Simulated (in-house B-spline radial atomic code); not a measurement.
# K¹⁴⁺: ionisation energy by several methods

How far do functionals differ on the ionisation energy of K¹⁴⁺? Each run solves K¹⁴⁺ and then the next ion ([He] 2s2).

The numbers are computed with in-house B-spline radial atomic code version 1 (non-relativistic, several functionals, spin-polarised, exact exchange averaged over the configuration; spherical all-electron atom at the radial basis limit), except any that are marked as measured or tabulated.

## Step 1: The atom as given

```
element       : potassium (Z = 19)
charge        : +14
electrons     : 5
configuration : [He] 2s2 2p1
nucleus       : point
```

The outer shells:

[He] 2s2 2p1
```
[He] core
2s [↑↓]
2p [↑ ][  ][  ]
```

Where spins are not typed, each open shell is filled with up spins first.

## Step 2: PBE0

Settings, as recorded:

```ini
Z = 19
electrons = 5.0
configuration = [He] 2s2 2p1
hamiltonian = nr
method = pbe0
spin_polarised = True
exact_exchange = averaged over the configuration
```

Command:

```sh
python run_scf.py task.json out
```

The settings of every run stand in task.json; they run in order.

Results of the run (chosen fields of its result record, rounded):

```text
status: converged
scf [iteration, energy, orbital gradient]:
  - [1, -451.709369495, 1.43]
  - [2, -453.750994582, 0.0378]
  - [3, -453.754259861, 0.018]
  - [4, -453.754999089, 0.00859]
  - [5, -453.755214742, 0.000411]
  - [6, -453.755215265, 2.32e-06]
  - [7, -453.755215265, 7.87e-08]
energy [hartree]: {"total": -453.755215265, "kinetic": 453.6163398, "nuclear": -948.231304952, "coulomb": 57.6455564186, "exact_exchange": -3.91183049231, "xc": -12.8739760399}
orbitals [hartree, bohr; first row names the columns]:
  - ["name", "occ", "eps", "<r>", "<r^2>", "<1/r>", "r_max", "density_at_nucleus", "spin_orbit_zeta"]
  - ["1s up", 1.0, -154.66037, 0.08105, 0.0088021, 18.613, 0.053438, 2095.5, "-"]
  - ["1s down", 1.0, -154.47933, 0.080951, 0.0087778, 18.63, 0.053408, 2099.2, "-"]
  - ["2s up", 1.0, -32.143355, 0.34847, 0.14203, 4.2503, 0.2984, 217.01, "-"]
  - ["2s down", 1.0, -31.780473, 0.35012, 0.14339, 4.2224, 0.29932, 213.69, "-"]
  - ["2p up", 1.0, -30.564235, 0.30094, 0.10945, 4.1918, 0.23791, "-", 0.096018]
sum_r [bohr^k]: {"-1": 49.90691, "1": 1.161526, "2": 0.4124567}
density_at_nucleus [bohr^-3]: 4625.394
spin_density_at_nucleus [bohr^-3]: -0.28955
mass_velocity [hartree]: -9.399521
darwin [hartree]: 7.351109
radius_at_0.001 [bohr]: 1.022
radius_enclosing_fraction [bohr]: {"0.5": 0.2095, "0.9": 0.4643, "0.99": 0.6956}
slater [hartree]:
  F0(2s up,2s up): 2.591
  F0(2s up,2s down): 2.5849
  F0(2s up,2p up): 2.7581
  G1(2s up,2p up): 1.5681
  F0(2s down,2s down): 2.5789
  F0(2s down,2p up): 2.7507
  F0(2p up,2p up): 3.0225
  F2(2p up,2p up): 1.4482
ionisation_energy [hartree]: 31.5353473
```

Wall time 0.36 s (1 thread, shared host).

The run also solves the next ion with the same method; the record keeps the difference, ionisation_energy. radius_at_0.001 is where the density falls to 0.001 electrons per bohr³.

Radial density 4πr²n(r) and radial functions P(r) = rR(r):

```csv
r (bohr),4πr²n,2s down,2p up
0.00407,0.8247,0.1951,0.0041
0.00549,1.422,0.2560,0.0074
0.00742,2.413,0.3331,0.0132
0.0100,3.972,0.4267,0.0234
0.0135,6.336,0.5370,0.0412
0.0183,9.696,0.6598,0.0724
0.0247,13.84,0.7781,0.1243
0.0333,18.12,0.8674,0.2086
0.0450,21.19,0.8867,0.3421
0.0608,21.20,0.7782,0.5410
0.0820,17.39,0.4846,0.8137
0.111,11.50,-0.0316,1.1541
0.150,7.687,-0.7124,1.5017
0.202,8.059,-1.3773,1.7469
0.273,9.551,-1.7717,1.7562
0.368,7.694,-1.6710,1.4488
0.498,3.381,-1.1326,0.9116
0.672,0.6948,-0.5194,0.4042
0.907,0.05228,-0.1432,0.1111
1.23,0.0009598,-0.0194,0.0154
```

Clear maxima of the radial density (full grid of the record): 0.052, 0.27 bohr.

## Step 3: HSE06

Settings: those of step 2 with these lines changed.

```diff
@@ -4,3 +4,3 @@
 hamiltonian = nr
-method = pbe0
+method = hse06
 spin_polarised = True
```

Result record:

```text
status: converged
scf [iteration, energy, orbital gradient]:
  - [1, -451.727526505, 1.43]
  - [2, -453.769197383, 0.0378]
  - [3, -453.772586151, 0.0181]
  - [4, -453.773352821, 0.00862]
  - [5, -453.773575809, 0.000404]
  - [6, -453.773576375, 2.98e-06]
  - [7, -453.773576375, 8.44e-08]
energy [hartree]: {"total": -453.773576375, "kinetic": 453.635521289, "nuclear": -948.251976433, "coulomb": 57.6625145544, "exact_exchange": -3.84969722606, "xc": -12.9699385594}
orbitals [hartree, bohr; first row names the columns]:
  - ["name", "occ", "eps", "<r>"]
  - ["1s up", 1.0, -154.65207, 0.081056]
  - ["1s down", 1.0, -154.46643, 0.080953]
  - ["2s up", 1.0, -32.12446, 0.3485]
  - ["2s down", 1.0, -31.763993, 0.35012]
  - ["2p up", 1.0, -30.552445, 0.30087]
sum_r [bohr^k]: {"-1": 49.908, "1": 1.161497, "2": 0.412447}
ionisation_energy [hartree]: 31.5412925
```

Run time: 0.19 s. Hardware: 1 thread, shared host.

## Step 4: TPSSh

Settings: those of step 3 with these lines changed.

```diff
@@ -4,3 +4,3 @@
 hamiltonian = nr
-method = hse06
+method = tpssh
 spin_polarised = True
```

Result record:

```text
status: converged
scf [iteration, energy, orbital gradient]:
  - [1, -453.909468321, 0.0477]
  - [2, -453.910522622, 0.000703]
  - [3, -453.910522768, 0.000356]
  - [4, -453.910522803, 0.000181]
  - [5, -453.910522815, 3.14e-06]
  - [6, -453.910522815, 1.25e-07]
energy [hartree]: {"total": -453.910522815, "kinetic": 453.769038317, "nuclear": -948.390082314, "coulomb": 57.884023497, "exact_exchange": -1.56546002668, "xc": -15.6080422877}
orbitals [hartree, bohr; first row names the columns]:
  - ["name", "occ", "eps", "<r>"]
  - ["1s up", 1.0, -154.29131, 0.081018]
  - ["1s down", 1.0, -154.10328, 0.080889]
  - ["2s up", 1.0, -32.029271, 0.34816]
  - ["2s down", 1.0, -31.677814, 0.35003]
  - ["2p up", 1.0, -30.362577, 0.30119]
sum_r [bohr^k]: {"-1": 49.91527, "1": 1.161288, "2": 0.4122227}
ionisation_energy [hartree]: 31.5107271
```

Wall time 0.16 s (1 thread, shared host).

Meta-GGA runs start from a PBE run whose iterations are not counted.

## Step 5: All methods side by side

| method | rung | total energy (hartree) | ΔSCF (eV) | −ε highest (eV) | ΔSCF less tabulated (eV) |
| --- | --- | --- | --- | --- | --- |
| PBE0 | global hybrid | -453.7552 | 858.12 | 831.70 (2p up) | -2.80 |
| TPSSh | global hybrid | -453.9105 | 857.45 | 826.21 (2p up) | -3.47 |
| HSE06 | range-separated hybrid | -453.7736 | 858.28 | 831.37 (2p up) | -2.64 |

What this shows: The tabulated ionisation energy is 860.92 ± 0.25 eV (semi-empirical; NIST Atomic Spectra Database). HSE06 comes nearest (-2.64 eV) and TPSSh is farthest (-3.47 eV, 0.40 %). All methods miss on the same side by much the same amount, which points to something that they share. These runs lack relativity altogether, which can outweigh the gaps between the methods, so the nearest may be so by luck. Open shells are averaged (over orientations, and over spins where the run is restricted), while tables refer to the lowest levels.

Cost against accuracy (CPU time on one thread of a shared host; * marks runs that also wrote radial tables):

| method | CPU time | miss (eV) |
| --- | --- | --- |
| TPSSh | 0.16 s | -3.47 |
| HSE06* | 0.19 s | -2.64 |
| PBE0* | 0.36 s | -2.80 |
